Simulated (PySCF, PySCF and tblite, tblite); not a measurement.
# C9H12O: conformers and averaged spectra, part 2 of 2

PySCF and tblite. Atoms count from 0.

## 4. Shieldings, conformer 2: PBE0/pcSseg-1 in acetonitrile

Job settings and geometry (Å):

```
{"job": {"xc": "PBE0", "basis": "pcSseg-1", "solvent": "acetonitrile", "kind": "nmr", "pop": false}, "charge": 0, "multiplicity": 1}
C      2.954017    -0.294401     0.345604
C      1.673500    -0.680854    -0.354631
O      1.570013    -1.686864    -1.008399
C      0.541252     0.304197    -0.146842
C     -0.192723     0.001720     1.185043
C     -1.654578    -0.216524     0.730562
C     -2.128671     1.116053     0.208067
C     -1.499294     1.341136    -0.938019
C     -0.595109     0.163299    -1.194051
C     -1.428631    -0.967751    -0.584323
H      3.405859     0.540193    -0.188273
H      3.650424    -1.128795     0.346579
H      2.750845     0.026323     1.364165
H      0.950837     1.317050    -0.147850
H     -0.103256     0.820479     1.898148
H      0.192466    -0.907502     1.648661
H     -2.283354    -0.689858     1.480801
H     -2.806749     1.762656     0.734486
H     -1.541695     2.215416    -1.561557
H     -0.238630     0.028053    -2.211278
H     -2.351626    -1.147502    -1.133210
H     -0.875305    -1.897141    -0.474532
```

Standard output:

```text
coarse grid: 18304 points
cycle   1  E = -424.6259297040  dE =  1.689e+00  |g| = 8.017e-01  |ddm| = 4.230e+00
cycle   2  E = -424.3833737075  dE =  2.426e-01  |g| = 1.402e+00  |ddm| = 1.953e+00
cycle   3  E = -424.7522482696  dE = -3.689e-01  |g| = 1.648e-01  |ddm| = 1.410e+00
cycle   4  E = -424.7580169071  dE = -5.769e-03  |g| = 5.506e-02  |ddm| = 1.780e-01
cycle   5  E = -424.7586496060  dE = -6.327e-04  |g| = 1.401e-02  |ddm| = 6.328e-02
cycle   6  E = -424.7586904825  dE = -4.088e-05  |g| = 4.178e-03  |ddm| = 1.696e-02
cycle   7  E = -424.7586944572  dE = -3.975e-06  |g| = 6.933e-04  |ddm| = 4.117e-03
final grid: 176544 points
cycle   8  E = -424.8321892705  dE = -5.906e-05  |g| = 1.275e-02  |ddm| = 5.432e-02
cycle   9  E = -424.8321323093  dE =  5.696e-05  |g| = 2.145e-02  |ddm| = 2.888e-02
cycle  10  E = -424.8322243956  dE = -9.209e-05  |g| = 2.465e-03  |ddm| = 1.843e-02
cycle  11  E = -424.8322256083  dE = -1.213e-06  |g| = 3.491e-04  |ddm| = 2.193e-03
cycle  12  E = -424.8322256298  dE = -2.141e-08  |g| = 1.341e-04  |ddm| = 4.453e-04
cycle  13  E = -424.8322256337  dE = -3.975e-09  |g| = 3.384e-05  |ddm| = 1.489e-04
cycle  14  E = -424.8322256340  dE = -2.655e-10  |g| = 8.053e-06  |ddm| = 3.463e-05
converged SCF energy = -424.8322256340

GIAO shielding tensors (ppm)
atom      isotropic    diamagn.    paramagn.     s11        s22        s33       span
  0 C      152.688     250.876     -98.188    131.645    133.462    192.957     61.313
  1 C      -37.706     247.830    -285.535   -118.257    -95.880    101.020    219.277
  2 O     -262.247     403.008    -665.255   -794.091   -351.114    358.462   1152.553
  3 C      134.750     251.610    -116.860    114.844    123.340    166.067     51.223
  4 C      152.749     246.473     -93.724    135.040    154.401    168.805     33.765
  5 C      141.870     249.273    -107.403    132.802    140.042    152.766     19.963
  6 C       38.657     256.238    -217.581    -70.625     29.827    156.769    227.395
  7 C       40.484     254.421    -213.938    -71.517     33.939    159.029    230.546
  8 C      139.983     243.490    -103.508    131.696    138.231    150.021     18.325
  9 C      136.248     248.605    -112.356    111.802    140.001    156.942     45.140
 10 H       29.099      27.922       1.177     25.710     28.196     33.392      7.682
 11 H       29.802      27.297       2.505     26.340     27.366     35.700      9.360
 12 H       28.957      29.375      -0.418     24.978     30.152     31.741      6.763
 13 H       29.158      33.651      -4.493     24.192     27.830     35.452     11.260
 14 H       30.073      31.011      -0.938     24.803     27.921     37.497     12.694
 15 H       30.232      31.489      -1.257     25.787     28.805     36.105     10.318
 16 H       28.857      32.120      -3.263     24.838     25.700     36.033     11.196
 17 H       25.032      31.954      -6.923     24.037     25.124     25.934      1.897
 18 H       25.003      31.856      -6.853     23.843     25.413     25.755      1.912
 19 H       28.999      32.382      -3.383     25.088     26.856     35.054      9.965
 20 H       30.334      31.692      -1.357     26.333     27.190     37.480     11.146
 21 H       30.125      32.076      -1.952     24.911     28.305     37.158     12.247
```

Wall time 41 s (1 thread of AMD EPYC 7B13, shared host); peak memory 1.3 GiB.

This run: HOMO -6.93 eV, LUMO -0.27 eV; dipole 3.76 D.

## 5. The ensemble: properties at PBE0/pcSseg-1 in acetonitrile

Job settings and geometry (Å):

```
{"job": {"study": "conf", "smiles": "CC(=O)[C@@H]1C[C@H]2C=C[C@@H]1C2", "search": {"seed": 4573, "n_embed": 60, "ff_keep": 14, "window": 3.0, "nmax": 8, "temps": [180, 230, 298.15, 330, 400], "t_ref": 298.15, "order": 0.001}, "level": {"nmr": {"xc": "PBE0", "basis": "pcSseg-1", "solvent": "acetonitrile"}}, "kind": "conf"}, "charge": 0, "multiplicity": 1}
C      2.882312     0.602288     0.243314
C      1.766177    -0.126357    -0.462359
O      1.865190    -0.521741    -1.596891
C      0.511623    -0.297124     0.367478
C     -0.378354    -1.463396    -0.097934
C     -1.701937    -0.769355    -0.495550
C     -2.278549    -0.220363     0.783564
C     -1.513357     0.795208     1.161958
C     -0.418603     0.940754     0.137453
C     -1.155849     0.512084    -1.132943
H      3.637750     0.919599    -0.470658
H      3.340197    -0.079414     0.958809
H      2.499701     1.459593     0.790947
H      0.783553    -0.368617     1.422461
H     -0.524350    -2.208734     0.682638
H      0.066349    -1.944302    -0.969396
H     -2.365456    -1.385876    -1.095983
H     -3.119661    -0.646803     1.298655
H     -1.578851     1.386040     2.057318
H      0.102469     1.895260     0.119825
H     -1.938126     1.213224    -1.420088
H     -0.492637     0.327419    -1.975414
```

Standard output:

```text
conformer  sym    E(xTB)   E(DFT)   G(298.15 K)  weight  dipole/D
    1     C1      0.000    0.000    0.000   0.6410    3.478
    2     C1      0.947    0.512    0.343   0.3590    3.755

mean shielding (ppm) by class
class atoms           180 K      230 K   298.15 K      330 K      400 K
  0 C  0            153.346    153.296     153.25    153.235    153.208
  1 C  1            -36.004    -36.133    -36.251    -36.291     -36.36
  2 O  2            -265.72   -265.457   -265.216   -265.133   -264.994
  3 C  3            133.505    133.599    133.686    133.715    133.765
  4 C  4            154.845    154.687    154.541    154.491    154.407
  5 C  5            142.019    142.008    141.997    141.994    141.988
  6 C  6             38.325     38.351     38.374     38.382     38.395
  7 C  7             41.386     41.318     41.255     41.234     41.198
  8 C  8            137.305    137.508    137.694    137.758    137.865
  9 C  9             137.97     137.84     137.72    137.679     137.61
 10 H  10,11,12      29.222     29.227     29.231     29.233     29.235
 11 H  13            29.048     29.056     29.064     29.066     29.071
 12 H  14            30.504     30.472     30.442     30.432     30.414
 13 H  15            29.701     29.741     29.778     29.791     29.812
 14 H  16            28.861      28.86      28.86      28.86      28.86
 15 H  17            25.024     25.025     25.025     25.026     25.026
 16 H  18            25.011      25.01      25.01      25.01     25.009
 17 H  19            28.921     28.927     28.933     28.935     28.938
 18 H  20            30.453     30.444     30.436     30.433     30.428
 19 H  21            30.266     30.255     30.246     30.242     30.237
```

Energies: PBE0/pcSseg-1 in acetonitrile with D3(BJ).

Conformer by conformer (298 K):

```tsv
no.	group	mirror pair	ΔE xTB	ΔE DFT	ΔG	weight (%)	μ (D)	O2–C1–C3–C4 (°)	A, B, C (GHz)
1	C1	no	0.00	0.00	0.00	64.1	3.48	24	2.85, 1.08, 0.97
2	C1	no	0.95	0.51	0.34	35.9	3.75	95	2.90, 1.03, 0.98
```

Energies in kcal/mol. ΔG holds xTB vibrations and rotation, symmetry numbers and mirror pairs.

Weights (%) by temperature:

```tsv
no.	180 K	230 K	298 K	330 K	400 K
1	75.0	69.3	64.1	62.3	59.3
2	25.0	30.7	35.9	37.7	40.7
```

Other ways of weighting, at the same temperature:

```tsv
scheme	1	2	mean μ (D)
DFT free energy	64	36	3.58
DFT energy, symmetry counted	70	30	3.56
DFT energy alone	70	30	3.56
xTB energy, symmetry counted	83	17	3.52
xTB free energy	79	21	3.54
lowest conformer only	100	0	3.48
equal weights	50	50	3.62
```

Shifts against references run at the same level ($^{17}$O H2O 344.2, $^{13}$C TMS 187.9, $^{1}$H TMS 31.69 ppm of shielding), by class of atoms, at 298 K:

```tsv
atoms	environment	no. 1	no. 2	average
C1	ketone carbonyl carbon	223.3	225.6	224.1
C6	alkene CH	149.6	149.2	149.5
C7	alkene CH	146.2	147.4	146.6
C3	sp3 CH α to a carbonyl	54.8	53.1	54.2
C8	allylic sp3 CH	51.4	47.9	50.2
C9	sp3 CH2 in a ring	49.3	51.6	50.1
C5	allylic sp3 CH	45.8	46.0	45.9
C0	methyl carbon α to a carbonyl	34.3	35.2	34.6
C4	sp3 CH2 in a ring	32.3	35.1	33.3
H18	hydrogen on an alkene CH	6.68	6.69	6.68
H17	hydrogen on an alkene CH	6.67	6.66	6.67
H16	hydrogen on an allylic sp3 CH	2.83	2.83	2.83
H19	hydrogen on an allylic sp3 CH	2.80	2.69	2.76
H13	hydrogen on an sp3 CH α to a carbonyl	2.68	2.53	2.63
H10, H11, H12	hydrogen on a methyl carbon α to a carbonyl	2.49	2.40	2.46
H15	hydrogen on an sp3 CH2 in a ring	2.17	1.46	1.91
H21	hydrogen on an sp3 CH2 in a ring	1.38	1.57	1.44
H20	hydrogen on an sp3 CH2 in a ring	1.20	1.36	1.25
H14	hydrogen on an sp3 CH2 in a ring	1.04	1.62	1.25
O2	ketone oxygen	611.0	606.4	609.4
```

Effective distances for nuclear Overhauser effects, ⟨r⁻⁶⟩^(−1/6) over all pairs of two classes (Å): H14···H15 1.77; H20···H21 1.78; H13···H14 2.37; H15···H16 2.50; H15···H21 2.56; H16···H17 2.62; H18···H19 2.62; H16···H20 2.65.

## 6. Outcome

What follows sums up all 2 parts.

| quantity | value |
| --- | --- |
| conformers | 2; the first in weight is no. 1 (C1), 64 % at 298 K |
| root-mean-square dipole | 3.58 D |
| averaged $^{13}$C shifts (PBE0/pcSseg-1 in acetonitrile) | 224.1, 149.5, 146.6, 54.2, 50.2, 50.1, 45.9, 34.6, 33.3 ppm |
| averaged $^{1}$H shifts (PBE0/pcSseg-1 in acetonitrile) | 6.68, 6.67, 2.83, 2.76, 2.63, 2.46, 1.91, 1.44, 1.25, 1.25 ppm |

What this shows: At 298 K conformer 1 holds 64 % of the ensemble (75 % at 180 K, 59 % at 400 K). Among conformers over 5 %, H15 differs by 0.71 ppm, while the average moves by 0.11 ppm from 180 to 400 K.
